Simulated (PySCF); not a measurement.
# C4H8Si: core binding energies at several levels of theory

How much do the core binding energies of C4H8Si (`CC#CC[SiH3]`) depend on the level of theory, and what does each level cost?

Computed with PySCF 2.14.0, with density-fitted response routines of our own, on a single molecule in the gas phase. Atoms are numbered from 0 throughout.

### Step 1. Starting geometry

13 atoms, charge 0, multiplicity 1; geometry from: GFN2-xTB. The atoms were then displaced at random by about 0.01 Å, so the start is not that level's minimum.

Bonds of the start (Å): C0–C1 1.46, C1–C2 1.21, C2–C3 1.40, C3–Si4 1.93, C0–H5 1.09, C0–H6 1.11, C0–H7 1.07, C3–H8 1.08, C3–H9 1.11, Si4–H10 1.47, Si4–H11 1.48, Si4–H12 1.46.

### Step 2. Geometry optimisation at PBE0-D3(BJ)/def2-SVP

The job: settings as JSON, then the geometry in Å.

```
{"job": {"xc": "PBE0", "basis": "def2-SVP", "d3": "d3bj", "grid": 1, "shake": 0.01, "kind": "geom"}, "charge": 0, "multiplicity": 1}
C      2.739340     0.568640    -0.216270
C      1.401810     0.050980     0.075750
C      0.309300    -0.405250     0.324400
C     -0.944190    -0.940120     0.626660
Si    -2.372740     0.162620    -0.070130
H      3.135610     1.071660     0.664950
H      2.658630     1.334690    -1.015570
H      3.402800    -0.199240    -0.547340
H     -1.053050    -1.940080     0.220870
H     -1.083470    -1.046480     1.723930
H     -3.664520    -0.448620     0.291860
H     -2.264140     1.497410     0.554180
H     -2.259560     0.276910    -1.522210
```

Run with:

```sh
OMP_NUM_THREADS=1 python probes_run.py task.json out
```

One launch serves the whole session: the jobs run in the order shown.

What it wrote:

```text
step   0  E = -446.14610129  max force = 0.043328
step   1  E = -446.15085237  max force = 0.009132
step   2  E = -446.15113602  max force = 0.003011
step   3  E = -446.15116297  max force = 0.000595
step   4  E = -446.15116679  max force = 0.000250
optimisation converged
```

It took 22 s on 1 thread of Arm Neoverse V2, shared host; peak memory 0.46 GiB.

Along the way:

```tsv
step	energy from step 0 (eV)	largest force component (eV/Å)
0	0.0000	2.2280
1	-0.1293	0.4696
2	-0.1370	0.1548
3	-0.1377	0.0306
4	-0.1378	0.0129
```

Distances of close pairs at the start and the end, largest changes first:

```tsv
bond	before (Å)	after (Å)	change (Å)
C2–C3	1.396	1.452	+0.056
C3–Si4	1.935	1.899	-0.036
C0–H7	1.067	1.101	+0.034
Si4–H12	1.461	1.493	+0.032
Si4–H10	1.474	1.496	+0.022
C3–H8	1.085	1.104	+0.019
Si4–H11	1.478	1.493	+0.015
C0–H5	1.089	1.101	+0.012
```

The final coordinates are the input of the step that follows.

```tsv
at the end point	value
point group (found at 0.08 Å tolerance)	C1
rotational constants (GHz, main isotopes)	12.444, 1.503, 1.387
dipole moment (D)	0.53
```

### Step 3. X-ray photoelectron lines: SCAN, X2C

The job: settings as JSON, then the geometry in Å.

```
{"job": {"kind": "xps"}, "charge": 0, "multiplicity": 1}
C      2.759765     0.695946    -0.230686
C      1.482275     0.100590     0.128069
C      0.422461    -0.404234     0.434913
C     -0.874599    -0.959120     0.777365
Si    -2.277577     0.227182     0.297237
H      3.209758     1.216735     0.629250
H      2.645886     1.431152    -1.043045
H      3.476604    -0.068374    -0.569531
H     -1.040371    -1.921677     0.262797
H     -0.944386    -1.165547     1.859548
H     -3.594998    -0.369100     0.682209
H     -2.104258     1.528269     1.007950
H     -2.260727     0.461739    -1.176683
```

Method: delta-SCF UKS SCAN, pcX-2 on the ionised atom, pcseg-1 elsewhere, spin-free X2C.

What it wrote:

```text
ground state, core basis on atom 0 (C), 145 functions
  cycle   1  E = -447.09914887  |g| = 4.51e-01
  cycle   2  E = -447.08065261  |g| = 5.04e-01
  cycle   3  E = -447.15741900  |g| = 4.45e-02
  cycle   4  E = -447.15803446  |g| = 1.15e-02
  cycle   5  E = -447.15803690  |g| = 1.11e-02
  cycle   6  E = -447.15806453  |g| = 4.01e-03
  cycle   7  E = -447.15806906  |g| = 9.02e-04
  cycle   8  E = -447.15807004  |g| = 1.17e-04
  E(ground) = -447.19601155 Eh
hole in C 1s of atom 0
  cycle   1  E = -435.89414717  |g| = 1.50e+00
  cycle   2  E = -435.21493156  |g| = 1.78e+00
  cycle   3  E = -436.22977304  |g| = 6.53e-01
  cycle   4  E = -436.32357574  |g| = 4.83e-01
  cycle   5  E = -436.44738481  |g| = 5.75e-02
  cycle   6  E = -436.44861749  |g| = 2.21e-02
  cycle   7  E = -436.44891688  |g| = 6.91e-03
  cycle   8  E = -436.44896473  |g| = 3.25e-03
  cycle   9  E = -436.44898131  |g| = 2.41e-03
  cycle  10  E = -436.44899726  |g| = 1.51e-03
  cycle  11  E = -436.44900841  |g| = 1.02e-03
  cycle  12  E = -436.44901536  |g| = 5.99e-04
  cycle  13  E = -436.44901787  |g| = 2.39e-04
  E(ion) = -436.48636165 Eh   <S^2> = 0.7728   hole on atom = 1.000   binding energy = 291.424 eV
ground state, core basis on atom 1 (C), 145 functions
  cycle   1  E = -447.16311400  |g| = 5.99e-02
  cycle   2  E = -447.16276899  |g| = 4.38e-02
  cycle   3  E = -447.16250372  |g| = 5.39e-02
  cycle   4  E = -447.16321590  |g| = 1.13e-02
  cycle   5  E = -447.16324947  |g| = 3.68e-04
  cycle   6  E = -447.16325107  |g| = 1.38e-04
  E(ground) = -447.20221215 Eh
hole in C 1s of atom 1
  cycle   1  E = -435.92996342  |g| = 1.51e+00
  cycle   2  E = -434.66103064  |g| = 2.08e+00
  cycle   3  E = -436.29211747  |g| = 6.63e-01
  cycle   4  E = -436.41696864  |g| = 4.19e-01
  cycle   5  E = -436.50040766  |g| = 1.38e-01
  cycle   6  E = -436.51113505  |g| = 4.33e-02
  cycle   7  E = -436.51218564  |g| = 1.27e-02
  cycle   8  E = -436.51247888  |g| = 7.36e-03
  cycle   9  E = -436.51266701  |g| = 4.50e-03
  cycle  10  E = -436.51271971  |g| = 1.88e-03
  cycle  11  E = -436.51272509  |g| = 7.69e-04
  cycle  12  E = -436.51272538  |g| = 2.93e-04
  E(ion) = -436.55024115 Eh   <S^2> = 0.8351   hole on atom = 1.000   binding energy = 289.855 eV
ground state, core basis on atom 2 (C), 145 functions
  cycle   1  E = -447.16298009  |g| = 6.38e-02
  cycle   2  E = -447.16155059  |g| = 8.06e-02
  cycle   3  E = -447.16256375  |g| = 5.05e-02
  cycle   4  E = -447.16320901  |g| = 8.19e-03
  cycle   5  E = -447.16322715  |g| = 4.71e-04
  E(ground) = -447.20217743 Eh
hole in C 1s of atom 2
  cycle   1  E = -435.92784219  |g| = 1.51e+00
  cycle   2  E = -434.74147496  |g| = 2.06e+00
  cycle   3  E = -436.24327786  |g| = 7.40e-01
  cycle   4  E = -436.40506141  |g| = 4.31e-01
  cycle   5  E = -436.49848726  |g| = 1.20e-01
  cycle   6  E = -436.50680798  |g| = 2.79e-02
  cycle   7  E = -436.50740357  |g| = 1.24e-02
  cycle   8  E = -436.50769068  |g| = 7.47e-03
  cycle   9  E = -436.50789863  |g| = 4.03e-03
  cycle  10  E = -436.50794497  |g| = 2.42e-03
  cycle  11  E = -436.50795052  |g| = 9.25e-04
  cycle  12  E = -436.50795126  |g| = 3.94e-04
  E(ion) = -436.54548720 Eh   <S^2> = 0.8411   hole on atom = 1.000   binding energy = 289.983 eV
ground state, core basis on atom 3 (C), 145 functions
  cycle   1  E = -447.15914418  |g| = 6.00e-02
  cycle   2  E = -447.15856500  |g| = 5.24e-02
  cycle   3  E = -447.15845670  |g| = 5.59e-02
  cycle   4  E = -447.15925862  |g| = 1.08e-02
  cycle   5  E = -447.15928661  |g| = 5.97e-04
  cycle   6  E = -447.15928831  |g| = 1.22e-04
  E(ground) = -447.19736016 Eh
hole in C 1s of atom 3
  cycle   1  E = -435.89435481  |g| = 1.51e+00
  cycle   2  E = -435.00869699  |g| = 1.91e+00
  cycle   3  E = -436.24130902  |g| = 6.64e-01
  cycle   4  E = -436.33189113  |g| = 5.03e-01
  cycle   5  E = -436.46632122  |g| = 6.92e-02
  cycle   6  E = -436.46814916  |g| = 2.38e-02
  cycle   7  E = -436.46848594  |g| = 6.74e-03
  cycle   8  E = -436.46852802  |g| = 2.94e-03
  cycle   9  E = -436.46854189  |g| = 2.05e-03
  cycle  10  E = -436.46855383  |g| = 1.28e-03
  cycle  11  E = -436.46856200  |g| = 8.46e-04
  cycle  12  E = -436.46856672  |g| = 4.71e-04
  E(ion) = -436.50555933 Eh   <S^2> = 0.7713   hole on atom = 1.000   binding energy = 290.939 eV
ground state, core basis on atom 4 (Si), 156 functions
  cycle   1  E = -447.25184435  |g| = 2.87e-01
  cycle   2  E = -447.25191412  |g| = 3.44e-02
  cycle   3  E = -447.25190561  |g| = 2.50e-02
  cycle   4  E = -447.25199396  |g| = 7.32e-03
  cycle   5  E = -447.25200772  |g| = 3.34e-03
  cycle   6  E = -447.25200972  |g| = 3.40e-04
  E(ground) = -447.24854404 Eh
hole in Si 1s of atom 4
  cycle   1  E = -378.32910113  |g| = 4.35e+00
  cycle   2  E = -377.64017802  |g| = 2.43e+00
  cycle   3  E = -378.02837636  |g| = 1.43e+00
  cycle   4  E = -379.20943873  |g| = 5.64e-01
  cycle   5  E = -379.19887916  |g| = 5.89e-01
  cycle   6  E = -379.38423158  |g| = 9.99e-02
  cycle   7  E = -379.38913404  |g| = 3.32e-02
  cycle   8  E = -379.38972638  |g| = 7.05e-03
  cycle   9  E = -379.38974931  |g| = 2.75e-03
  cycle  10  E = -379.38975404  |g| = 8.77e-04
  cycle  11  E = -379.38975450  |g| = 2.99e-04
  E(ion) = -379.39417137 Eh   <S^2> = 0.7525   hole on atom = 1.000   binding energy = 1846.412 eV
hole in Si 2p of atom 4
  cycle   1  E = -442.98741542  |g| = 1.23e+00
  cycle   2  E = -442.64101683  |g| = 1.22e+00
  cycle   3  E = -443.18646048  |g| = 4.50e-01
  cycle   4  E = -443.26879641  |g| = 2.88e-01
  cycle   5  E = -443.30380037  |g| = 1.25e-01
  cycle   6  E = -443.31230833  |g| = 2.39e-02
  cycle   7  E = -443.31266064  |g| = 5.00e-03
  cycle   8  E = -443.31267403  |g| = 1.75e-03
  cycle   9  E = -443.31267697  |g| = 6.05e-04
  cycle  10  E = -443.31267617  |g| = 3.10e-04
  E(ion) = -443.32081432 Eh   <S^2> = 0.7526   hole on atom = 1.002   binding energy = 106.879 eV
  2p3/2 = 106.666 eV   2p1/2 = 107.289 eV
```

It took 37 s on 1 thread of Arm Neoverse V2, shared host; peak memory 0.59 GiB.

The holes in one table. −ε is the ground-state orbital energy:

```tsv
hole	stands for	environment	ΔSCF (eV; 2p as the shell's mean)	−ε (eV)	⟨S²⟩
C1s on C0	C0	propargylic methyl carbon	291.42	274.2	0.773
C1s on C1	C1	alkyne carbon	289.85	273.3	0.835
C1s on C2	C2	alkyne carbon	289.98	273.4	0.841
C1s on C3	C3	propargylic sp3 CH2 bonded to Si	290.94	274.2	0.771
Si1s on Si4	Si4	silicon bonded to C, 3 H	1846.41	1793.3	0.752
Si2p on Si4	Si4	silicon bonded to C, 3 H	106.87	96.1	0.753
```

With the spin-orbit splitting: Si4 2p3/2 106.67, 2p1/2 107.29 eV. The table gives each 2p level as the mean over the whole 2p shell (two parts 2p3/2, one part 2p1/2), which differs a little from the single hole in the log.

### Step 4. Core-electron binding energies: B3LYP, X2C

Same as in step 3 but for these lines:

```diff
@@ -1,2 +1,2 @@
-{"job": {"kind": "xps"}, "charge": 0, "multiplicity": 1}
+{"job": {"kind": "xps", "xc": "B3LYP"}, "charge": 0, "multiplicity": 1}
 C      2.759765     0.695946    -0.230686
```

With the program's defaults for keys left out, this is: delta-SCF UKS B3LYP, pcX-2 on the ionised atom, pcseg-1 elsewhere, spin-free X2C.

What it wrote:

```text
ground state, core basis on atom 0 (C), 145 functions
  cycle   1  E = -447.24562294  |g| = 3.64e-01
  cycle   2  E = -447.24489519  |g| = 3.62e-01
  cycle   3  E = -447.28311769  |g| = 3.64e-02
  cycle   4  E = -447.28332968  |g| = 2.56e-02
  cycle   5  E = -447.28346600  |g| = 1.01e-02
  cycle   6  E = -447.28349011  |g| = 2.11e-03
  cycle   7  E = -447.28349169  |g| = 2.36e-04
  E(ground) = -447.28333335 Eh
hole in C 1s of atom 0
  cycle   1  E = -436.02383995  |g| = 1.51e+00
  cycle   2  E = -435.54409501  |g| = 1.67e+00
  cycle   3  E = -436.45378166  |g| = 4.93e-01
  cycle   4  E = -436.48914131  |g| = 4.01e-01
  cycle   5  E = -436.57033384  |g| = 3.48e-02
  cycle   6  E = -436.57083934  |g| = 1.35e-02
  cycle   7  E = -436.57095083  |g| = 1.90e-03
  cycle   8  E = -436.57095395  |g| = 1.23e-03
  cycle   9  E = -436.57095581  |g| = 5.05e-04
  cycle  10  E = -436.57095683  |g| = 1.55e-04
  E(ion) = -436.57074506 Eh   <S^2> = 0.7595   hole on atom = 1.000   binding energy = 291.504 eV
ground state, core basis on atom 1 (C), 145 functions
  cycle   1  E = -447.28860634  |g| = 4.43e-02
  cycle   2  E = -447.28845330  |g| = 3.05e-02
  cycle   3  E = -447.28841809  |g| = 3.27e-02
  cycle   4  E = -447.28867159  |g| = 5.74e-03
  cycle   5  E = -447.28867967  |g| = 2.35e-04
  E(ground) = -447.28847513 Eh
hole in C 1s of atom 1
  cycle   1  E = -436.05825615  |g| = 1.52e+00
  cycle   2  E = -435.05373694  |g| = 2.00e+00
  cycle   3  E = -436.47122467  |g| = 5.83e-01
  cycle   4  E = -436.57257184  |g| = 3.32e-01
  cycle   5  E = -436.62681356  |g| = 7.22e-02
  cycle   6  E = -436.62970963  |g| = 2.06e-02
  cycle   7  E = -436.62995269  |g| = 5.10e-03
  cycle   8  E = -436.63000482  |g| = 2.64e-03
  cycle   9  E = -436.63002820  |g| = 1.37e-03
  cycle  10  E = -436.63003381  |g| = 4.77e-04
  E(ion) = -436.62978189 Eh   <S^2> = 0.7794   hole on atom = 1.000   binding energy = 290.038 eV
ground state, core basis on atom 2 (C), 145 functions
  cycle   1  E = -447.28863635  |g| = 4.69e-02
  cycle   2  E = -447.28806406  |g| = 5.35e-02
  cycle   3  E = -447.28853786  |g| = 3.05e-02
  cycle   4  E = -447.28876609  |g| = 3.67e-03
  cycle   5  E = -447.28876937  |g| = 1.98e-04
  E(ground) = -447.28856291 Eh
hole in C 1s of atom 2
  cycle   1  E = -436.05649918  |g| = 1.52e+00
  cycle   2  E = -435.08021249  |g| = 2.00e+00
  cycle   3  E = -436.44519731  |g| = 6.30e-01
  cycle   4  E = -436.56563155  |g| = 3.38e-01
  cycle   5  E = -436.62278261  |g| = 6.59e-02
  cycle   6  E = -436.62518345  |g| = 1.55e-02
  cycle   7  E = -436.62534431  |g| = 5.01e-03
  cycle   8  E = -436.62539778  |g| = 2.53e-03
  cycle   9  E = -436.62542630  |g| = 1.05e-03
  cycle  10  E = -436.62542814  |g| = 3.88e-04
  E(ion) = -436.62516474 Eh   <S^2> = 0.7805   hole on atom = 1.000   binding energy = 290.166 eV
ground state, core basis on atom 3 (C), 145 functions
  cycle   1  E = -447.28432239  |g| = 4.22e-02
  cycle   2  E = -447.28430645  |g| = 1.60e-02
  cycle   3  E = -447.28432487  |g| = 1.33e-02
  cycle   4  E = -447.28436699  |g| = 1.23e-03
  cycle   5  E = -447.28436671  |g| = 4.13e-04
  E(ground) = -447.28417625 Eh
hole in C 1s of atom 3
  cycle   1  E = -436.02560081  |g| = 1.52e+00
  cycle   2  E = -435.36515969  |g| = 1.81e+00
  cycle   3  E = -436.46495272  |g| = 5.11e-01
  cycle   4  E = -436.50299280  |g| = 4.19e-01
  cycle   5  E = -436.59121318  |g| = 4.25e-02
  cycle   6  E = -436.59196589  |g| = 1.40e-02
  cycle   7  E = -436.59208446  |g| = 1.97e-03
  cycle   8  E = -436.59208852  |g| = 9.86e-04
  cycle   9  E = -436.59208890  |g| = 4.73e-04
  E(ion) = -436.59193733 Eh   <S^2> = 0.7596   hole on atom = 1.000   binding energy = 290.951 eV
ground state, core basis on atom 4 (Si), 156 functions
  cycle   1  E = -447.35048601  |g| = 1.64e-01
  cycle   2  E = -447.35057625  |g| = 3.63e-02
  cycle   3  E = -447.35061600  |g| = 2.23e-02
  cycle   4  E = -447.35067327  |g| = 1.11e-02
  cycle   5  E = -447.35070286  |g| = 2.09e-03
  cycle   6  E = -447.35070415  |g| = 2.17e-04
  E(ground) = -447.35052071 Eh
hole in Si 1s of atom 4
  cycle   1  E = -378.46504806  |g| = 4.39e+00
  cycle   2  E = -378.69625527  |g| = 2.05e+00
  cycle   3  E = -379.24992963  |g| = 7.23e-01
  cycle   4  E = -379.42714636  |g| = 4.61e-01
  cycle   5  E = -379.52364602  |g| = 2.02e-01
  cycle   6  E = -379.54450087  |g| = 2.36e-02
  cycle   7  E = -379.54479072  |g| = 8.84e-03
  cycle   8  E = -379.54483924  |g| = 1.10e-03
  cycle   9  E = -379.54483882  |g| = 3.31e-04
  E(ion) = -379.54470016 Eh   <S^2> = 0.7519   hole on atom = 1.000   binding energy = 1845.090 eV
hole in Si 2p of atom 4
  cycle   1  E = -443.09333754  |g| = 1.22e+00
  cycle   2  E = -443.07205348  |g| = 9.99e-01
  cycle   3  E = -443.38156421  |g| = 2.69e-01
  cycle   4  E = -443.40481404  |g| = 1.88e-01
  cycle   5  E = -443.42133633  |g| = 5.17e-02
  cycle   6  E = -443.42277839  |g| = 9.77e-03
  cycle   7  E = -443.42283746  |g| = 1.17e-03
  cycle   8  E = -443.42283863  |g| = 5.35e-04
  cycle   9  E = -443.42283885  |g| = 1.89e-04
  E(ion) = -443.42270966 Eh   <S^2> = 0.7526   hole on atom = 1.002   binding energy = 106.881 eV
  2p3/2 = 106.670 eV   2p1/2 = 107.289 eV
```

Wall time 42 s (1 thread of Arm Neoverse V2, shared host); peak memory 0.63 GiB.

Binding energies by hole, beside the orbital energy of the ground state; the difference holds orbital relaxation and, for a density functional, its self-interaction error:

```tsv
hole	stands for	environment	ΔSCF (eV; 2p as the shell's mean)	−ε (eV)	⟨S²⟩
C1s on C0	C0	propargylic methyl carbon	291.50	277.5	0.759
C1s on C1	C1	alkyne carbon	290.04	276.7	0.779
C1s on C2	C2	alkyne carbon	290.17	276.7	0.781
C1s on C3	C3	propargylic sp3 CH2 bonded to Si	290.95	277.5	0.760
Si1s on Si4	Si4	silicon bonded to C, 3 H	1845.09	1802.8	0.752
Si2p on Si4	Si4	silicon bonded to C, 3 H	106.88	98.7	0.753
```

With the spin-orbit splitting: Si4 2p3/2 106.67, 2p1/2 107.29 eV. The table gives each 2p level as the mean over the whole 2p shell (two parts 2p3/2, one part 2p1/2), which differs a little from the single hole in the log.

### Step 5. Core-electron binding energies: PBE0, X2C

Same as in step 4 but for these lines:

```diff
@@ -1,2 +1,2 @@
-{"job": {"kind": "xps", "xc": "B3LYP"}, "charge": 0, "multiplicity": 1}
+{"job": {"kind": "xps", "xc": "PBE0"}, "charge": 0, "multiplicity": 1}
 C      2.759765     0.695946    -0.230686
```

With the program's defaults for keys left out, this is: delta-SCF UKS PBE0, pcX-2 on the ionised atom, pcseg-1 elsewhere, spin-free X2C.

What it wrote:

```text
ground state, core basis on atom 0 (C), 145 functions
  cycle   1  E = -446.90019514  |g| = 3.17e-01
  cycle   2  E = -446.90557682  |g| = 2.80e-01
  cycle   3  E = -446.92857635  |g| = 3.38e-02
  cycle   4  E = -446.92872232  |g| = 2.65e-02
  cycle   5  E = -446.92888338  |g| = 7.25e-03
  cycle   6  E = -446.92889547  |g| = 1.22e-03
  cycle   7  E = -446.92889745  |g| = 2.15e-04
  E(ground) = -446.92878863 Eh
hole in C 1s of atom 0
  cycle   1  E = -435.69101848  |g| = 1.51e+00
  cycle   2  E = -435.34680961  |g| = 1.55e+00
  cycle   3  E = -436.13614699  |g| = 4.58e-01
  cycle   4  E = -436.17436598  |g| = 3.53e-01
  cycle   5  E = -436.23663774  |g| = 2.89e-02
  cycle   6  E = -436.23699707  |g| = 1.08e-02
  cycle   7  E = -436.23707147  |g| = 1.99e-03
  cycle   8  E = -436.23707652  |g| = 1.23e-03
  cycle   9  E = -436.23707819  |g| = 5.48e-04
  cycle  10  E = -436.23707891  |g| = 1.83e-04
  E(ion) = -436.23691625 Eh   <S^2> = 0.7624   hole on atom = 1.000   binding energy = 290.941 eV
ground state, core basis on atom 1 (C), 145 functions
  cycle   1  E = -446.93432763  |g| = 6.00e-02
  cycle   2  E = -446.93426761  |g| = 2.31e-02
  cycle   3  E = -446.93415081  |g| = 3.18e-02
  cycle   4  E = -446.93438622  |g| = 6.24e-03
  cycle   5  E = -446.93439623  |g| = 1.57e-04
  E(ground) = -446.93426337 Eh
hole in C 1s of atom 1
  cycle   1  E = -435.72273664  |g| = 1.52e+00
  cycle   2  E = -434.90092724  |g| = 1.88e+00
  cycle   3  E = -436.16218966  |g| = 5.52e-01
  cycle   4  E = -436.25913940  |g| = 2.61e-01
  cycle   5  E = -436.29198497  |g| = 6.84e-02
  cycle   6  E = -436.29442336  |g| = 1.80e-02
  cycle   7  E = -436.29464692  |g| = 6.81e-03
  cycle   8  E = -436.29474330  |g| = 3.63e-03
  cycle   9  E = -436.29479570  |g| = 1.69e-03
  cycle  10  E = -436.29480391  |g| = 5.47e-04
  cycle  11  E = -436.29480411  |g| = 1.67e-04
  E(ion) = -436.29462272 Eh   <S^2> = 0.7945   hole on atom = 1.000   binding energy = 289.519 eV
ground state, core basis on atom 2 (C), 145 functions
  cycle   1  E = -446.93423237  |g| = 6.29e-02
  cycle   2  E = -446.93363419  |g| = 5.55e-02
  cycle   3  E = -446.93392326  |g| = 4.34e-02
  cycle   4  E = -446.93439031  |g| = 1.70e-03
  cycle   5  E = -446.93439166  |g| = 1.77e-04
  E(ground) = -446.93426399 Eh
hole in C 1s of atom 2
  cycle   1  E = -435.72058927  |g| = 1.52e+00
  cycle   2  E = -434.91392846  |g| = 1.88e+00
  cycle   3  E = -436.13036580  |g| = 5.97e-01
  cycle   4  E = -436.24640529  |g| = 2.88e-01
  cycle   5  E = -436.28773318  |g| = 5.69e-02
  cycle   6  E = -436.28956599  |g| = 1.39e-02
  cycle   7  E = -436.28973644  |g| = 5.95e-03
  cycle   8  E = -436.28983624  |g| = 3.38e-03
  cycle   9  E = -436.28989282  |g| = 1.09e-03
  cycle  10  E = -436.28989573  |g| = 3.98e-04
  E(ion) = -436.28971140 Eh   <S^2> = 0.7963   hole on atom = 1.000   binding energy = 289.653 eV
ground state, core basis on atom 3 (C), 145 functions
  cycle   1  E = -446.93012763  |g| = 5.84e-02
  cycle   2  E = -446.93011311  |g| = 1.60e-02
  cycle   3  E = -446.93009360  |g| = 1.83e-02
  cycle   4  E = -446.93016769  |g| = 5.21e-03
  cycle   5  E = -446.93017480  |g| = 1.71e-04
  E(ground) = -446.93004492 Eh
hole in C 1s of atom 3
  cycle   1  E = -435.69003164  |g| = 1.52e+00
  cycle   2  E = -435.17924057  |g| = 1.68e+00
  cycle   3  E = -436.14520816  |g| = 4.78e-01
  cycle   4  E = -436.18757348  |g| = 3.69e-01
  cycle   5  E = -436.25528016  |g| = 3.58e-02
  cycle   6  E = -436.25582376  |g| = 1.13e-02
  cycle   7  E = -436.25590177  |g| = 2.00e-03
  cycle   8  E = -436.25590717  |g| = 1.04e-03
  cycle   9  E = -436.25590860  |g| = 5.06e-04
  cycle  10  E = -436.25590907  |g| = 1.77e-04
  E(ion) = -436.25580482 Eh   <S^2> = 0.7629   hole on atom = 1.000   binding energy = 290.461 eV
ground state, core basis on atom 4 (Si), 156 functions
  cycle   1  E = -446.99481502  |g| = 2.08e-01
  cycle   2  E = -446.99484624  |g| = 2.97e-02
  cycle   3  E = -446.99473419  |g| = 3.23e-02
  cycle   4  E = -446.99493183  |g| = 1.37e-02
  cycle   5  E = -446.99497749  |g| = 1.52e-03
  cycle   6  E = -446.99497721  |g| = 1.45e-04
  E(ground) = -446.99483084 Eh
hole in Si 1s of atom 4
  cycle   1  E = -378.14112442  |g| = 4.38e+00
  cycle   2  E = -378.55156040  |g| = 1.89e+00
  cycle   3  E = -379.02994082  |g| = 5.92e-01
  cycle   4  E = -379.14205072  |g| = 3.80e-01
  cycle   5  E = -379.20980302  |g| = 1.45e-01
  cycle   6  E = -379.22058572  |g| = 1.63e-02
  cycle   7  E = -379.22072673  |g| = 5.77e-03
  cycle   8  E = -379.22074808  |g| = 7.58e-04
  cycle   9  E = -379.22074844  |g| = 2.60e-04
  E(ion) = -379.22064730 Eh   <S^2> = 0.7520   hole on atom = 1.000   binding energy = 1844.229 eV
hole in Si 2p of atom 4
  cycle   1  E = -442.75115466  |g| = 1.22e+00
  cycle   2  E = -442.79915134  |g| = 9.07e-01
  cycle   3  E = -443.05054068  |g| = 2.29e-01
  cycle   4  E = -443.06703020  |g| = 1.59e-01
  cycle   5  E = -443.07891571  |g| = 4.02e-02
  cycle   6  E = -443.07978999  |g| = 7.21e-03
  cycle   7  E = -443.07982252  |g| = 1.06e-03
  cycle   8  E = -443.07982315  |g| = 4.83e-04
  E(ion) = -443.07973009 Eh   <S^2> = 0.7531   hole on atom = 1.002   binding energy = 106.535 eV
  2p3/2 = 106.325 eV   2p1/2 = 106.941 eV
```

Run time: 41 s. Hardware: 1 thread of Arm Neoverse V2, shared host; peak memory 0.64 GiB.

The holes in one table. −ε is the ground-state orbital energy:

```tsv
hole	stands for	environment	ΔSCF (eV; 2p as the shell's mean)	−ε (eV)	⟨S²⟩
C1s on C0	C0	propargylic methyl carbon	290.94	278.8	0.762
C1s on C1	C1	alkyne carbon	289.52	278.1	0.795
C1s on C2	C2	alkyne carbon	289.65	278.2	0.796
C1s on C3	C3	propargylic sp3 CH2 bonded to Si	290.46	278.9	0.763
Si1s on Si4	Si4	silicon bonded to C, 3 H	1844.23	1806.6	0.752
Si2p on Si4	Si4	silicon bonded to C, 3 H	106.53	99.5	0.753
```

With the spin-orbit splitting: Si4 2p3/2 106.33, 2p1/2 106.94 eV. The table gives each 2p level as the mean over the whole 2p shell (two parts 2p3/2, one part 2p1/2), which differs a little from the single hole in the log.

[end of part 1 of 3]
